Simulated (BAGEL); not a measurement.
# C2H3BClO− (SMILES C#C[BH-](O)Cl): HF/6-31G(d) (density fitting with qzvpp-jkfit, spherical functions)

What is the energy change on altering one bond length of C2H3BClO− at HF/6-31G* (density fitting with qzvpp-jkfit, spherical functions)? 

The results are computed with BAGEL 1.2.2.

4 further runs of the same task are left out: 4 that didn't finish.

### Step 1. The molecule

C2H3BClO− has 8 atoms, charge -1, and is taken as a singlet. As SMILES, `C#C[BH-](O)Cl`. Geometry: relaxed at GFN2-xTB. This is one conformer, not always the lowest.

Bond lengths: C1–C2 1.203 Å, C2–B3 1.570 Å, B3–O4 1.436 Å, B3–Cl5 2.007 Å, C1–H6 1.056 Å, B3–H7 1.198 Å, O4–H8 0.957 Å. Angles: C1–C2–B3 178.0°, C2–B3–O4 114.7°, C2–B3–Cl5 102.6°, O4–B3–Cl5 108.3°, C2–C1–H6 179.0°, C2–B3–H7 114.5°, O4–B3–H7 110.9°, Cl5–B3–H7 104.7°, B3–O4–H8 109.5°.

### Step 2. The energy at HF/6-31G(d) (density fitting with qzvpp-jkfit, spherical functions)

File input.json:

```json
{ "bagel": [

{
  "title": "molecule",
  "basis": "6-31gs.json",
  "df_basis": "qzvpp-jkfit",
  "angstrom": true,
  "geometry": [
    { "atom": "C", "xyz": [   -0.196040,    1.124900,    1.618570 ] },
    { "atom": "C", "xyz": [    0.107710,    0.494530,    0.640580 ] },
    { "atom": "B", "xyz": [    0.454340,   -0.348130,   -0.637670 ] },
    { "atom": "O", "xyz": [   -0.100980,   -1.672050,   -0.652340 ] },
    { "atom": "Cl", "xyz": [   -0.406480,    0.712710,   -2.107740 ] },
    { "atom": "H", "xyz": [   -0.449160,    1.690210,    2.474070 ] },
    { "atom": "H", "xyz": [    1.618170,   -0.369320,   -0.918960 ] },
    { "atom": "H", "xyz": [   -1.027560,   -1.632840,   -0.416520 ] }
  ]
},
{
  "title": "hf",
  "charge": -1
},
{
  "title": "print",
  "file": "orbitals.molden",
  "orbitals": true
}

]}
```

The basis set 6-31G* is read from a file made from the Basis Set Exchange's data (not shown).

Launch:

```
$ BAGEL_NUM_THREADS=1 BAGEL input.json > input.out
```

Output:

```text
* using 1 threads per process

  ===============================================================
  ===============================================================

  *** Geometry ***

  { "atom" : "C", "xyz" : [     -0.370462,      2.125753,      3.058654 ] },
  { "atom" : "C", "xyz" : [      0.203542,      0.934526,      1.210521 ] },
  { "atom" : "B", "xyz" : [      0.858578,     -0.657870,     -1.205022 ] },
  { "atom" : "O", "xyz" : [     -0.190825,     -3.159717,     -1.232744 ] },
  { "atom" : "Cl", "xyz" : [     -0.768136,      1.346827,     -3.983051 ] },
  { "atom" : "H", "xyz" : [     -0.848789,      3.194034,      4.675315 ] },
  { "atom" : "H", "xyz" : [      3.057898,     -0.697914,     -1.736583 ] },
  { "atom" : "H", "xyz" : [     -1.941807,     -3.085620,     -0.787109 ] },

  Number of auxiliary basis functions:      484

  Since a DF basis is specified, we compute 2- and 3-index integrals:
    o Being stored without compression. Storage requirement is 0.025 GB

  Number of basis functions:       80
  Number of electrons      :       45

    * METHOD: MOLECULE                             0.20

  *** RHF ***

  === Nuclear Repulsion ===
   174.3317996833

      * DIIS with orbital gradients will be used.

  === RHF iteration (6-31gs.json) ===
      0       -636.33571526          0.02025407           0.05
      1       -636.49998774          0.01108755           0.05
      2       -636.55424690          0.00200458           0.05
      3       -636.55631727          0.00057845           0.05
      4       -636.55649491          0.00016275           0.05
      5       -636.55650802          0.00005240           0.05
      6       -636.55650978          0.00001444           0.05
      7       -636.55651004          0.00000383           0.05
      8       -636.55651005          0.00000209           0.05
      9       -636.55651006          0.00000116           0.05
     10       -636.55651006          0.00000052           0.05
     11       -636.55651006          0.00000029           0.05
     12       -636.55651006          0.00000011           0.05
     13       -636.55651006          0.00000003           0.05
     14       -636.55651006          0.00000001           0.05
     15       -636.55651006          0.00000001           0.05
    * SCF iteration converged.

    * Permanent dipole moment:
           (    0.641486,    -0.119243,    -0.983161) a.u.

    * METHOD: HF                                   0.92

    * METHOD: PRINT                                0.01

  ===============================================================
```

Wall time 1.3 s (1 thread of Arm Neoverse V2, shared host); peak memory 0.11 GiB.

### Step 3. The distorted shape

File calc.json:

```json
{ "bagel": [

{
  "title": "molecule",
  "basis": "6-31gs.json",
  "df_basis": "qzvpp-jkfit",
  "angstrom": true,
  "geometry": [
    { "atom": "C", "xyz": [       0.836945,      -0.148109,       3.382655 ] },
    { "atom": "C", "xyz": [       1.140695,      -0.778479,       2.404665 ] },
    { "atom": "B", "xyz": [       1.487325,      -1.621139,       1.126415 ] },
    { "atom": "O", "xyz": [       0.932005,      -2.945059,       1.111745 ] },
    { "atom": "Cl", "xyz": [      -0.406480,       0.712710,      -2.107740 ] },
    { "atom": "H", "xyz": [       0.583825,       0.417201,       4.238155 ] },
    { "atom": "H", "xyz": [       2.651155,      -1.642329,       0.845125 ] },
    { "atom": "H", "xyz": [       0.005425,      -2.905849,       1.347565 ] }
  ]
},

{
  "title": "hf",
  "charge": -1
},

{
  "title": "print",
  "file": "orbitals.molden",
  "orbitals": true
}

]}
```

The basis set 6-31G* is read from a file made from the Basis Set Exchange's data (not shown).

Launch:

```
$ BAGEL_NUM_THREADS=1 BAGEL calc.json > calc.out
```

Output:

```text
* using 1 threads per process

  ===============================================================
  ===============================================================

  *** Geometry ***

  { "atom" : "C", "xyz" : [      1.581597,     -0.279885,      6.392292 ] },
  { "atom" : "C", "xyz" : [      2.155601,     -1.471112,      4.544158 ] },
  { "atom" : "B", "xyz" : [      2.810637,     -3.063509,      2.128616 ] },
  { "atom" : "O", "xyz" : [      1.761234,     -5.565355,      2.100894 ] },
  { "atom" : "Cl", "xyz" : [     -0.768136,      1.346827,     -3.983051 ] },
  { "atom" : "H", "xyz" : [      1.103269,      0.788396,      8.008952 ] },
  { "atom" : "H", "xyz" : [      5.009957,     -3.103552,      1.597055 ] },
  { "atom" : "H", "xyz" : [      0.010252,     -5.491259,      2.546529 ] },

  Number of auxiliary basis functions:      484

  Since a DF basis is specified, we compute 2- and 3-index integrals:
    o Being stored without compression. Storage requirement is 0.025 GB

  Number of basis functions:       80
  Number of electrons      :       45

    * METHOD: MOLECULE                             0.19

  *** RHF ***

  === Nuclear Repulsion ===
   133.9984831090

      * DIIS with orbital gradients will be used.

  === RHF iteration (6-31gs.json) ===
      0       -636.27759926          0.02008794           0.05
      1       -636.45092979          0.01174946           0.05
      2       -636.51054747          0.00205663           0.05
      3       -636.51275375          0.00047963           0.05
      4       -636.51295168          0.00010260           0.05
      5       -636.51296344          0.00003685           0.05
      6       -636.51296529          0.00001787           0.05
      7       -636.51296567          0.00000986           0.05
      8       -636.51296579          0.00000504           0.05
      9       -636.51296585          0.00000218           0.05
     10       -636.51296585          0.00000096           0.05
     11       -636.51296586          0.00000039           0.05
     12       -636.51296586          0.00000013           0.05
     13       -636.51296586          0.00000005           0.05
     14       -636.51296586          0.00000002           0.05
     15       -636.51296586          0.00000001           0.05
    * SCF iteration converged.

    * Permanent dipole moment:
           (   -0.927439,     1.923708,    -4.601580) a.u.

    * METHOD: HF                                   0.93

    * METHOD: PRINT                                0.01

  ===============================================================
```

Run time: 1.3 s. Hardware: 1 thread of Arm Neoverse V2, shared host; peak memory 0.11 GiB.

### Step 4. What came out

Level: HF/6-31G* (density fitting with qzvpp-jkfit, spherical functions).

| quantity | value |
| --- | --- |
| first shape: total energy | -636.55651 Eh |
| first shape: HOMO energy | -5.30 eV |
| first shape: LUMO energy | 10.06 eV |
| first shape: HOMO–LUMO gap (to an unbound level, set by the basis) | 15.37 eV |
| distorted shape: total energy | -636.51297 Eh |
| distorted shape: HOMO energy | -3.73 eV |
| distorted shape: LUMO energy | 5.26 eV |
| distorted shape: HOMO–LUMO gap (to an unbound level, set by the basis) | 9.00 eV |
| energy change with the B3–Cl5 bond stretched from 2.007 to 4.415 Å | 1.185 eV |

In words: With the B3–Cl5 bond stretched from 2.007 to 4.415 Å the energy rises by 1.18 eV (114 kJ/mol). The first shape isn't relaxed at this level, so the change isn't measured from a minimum.
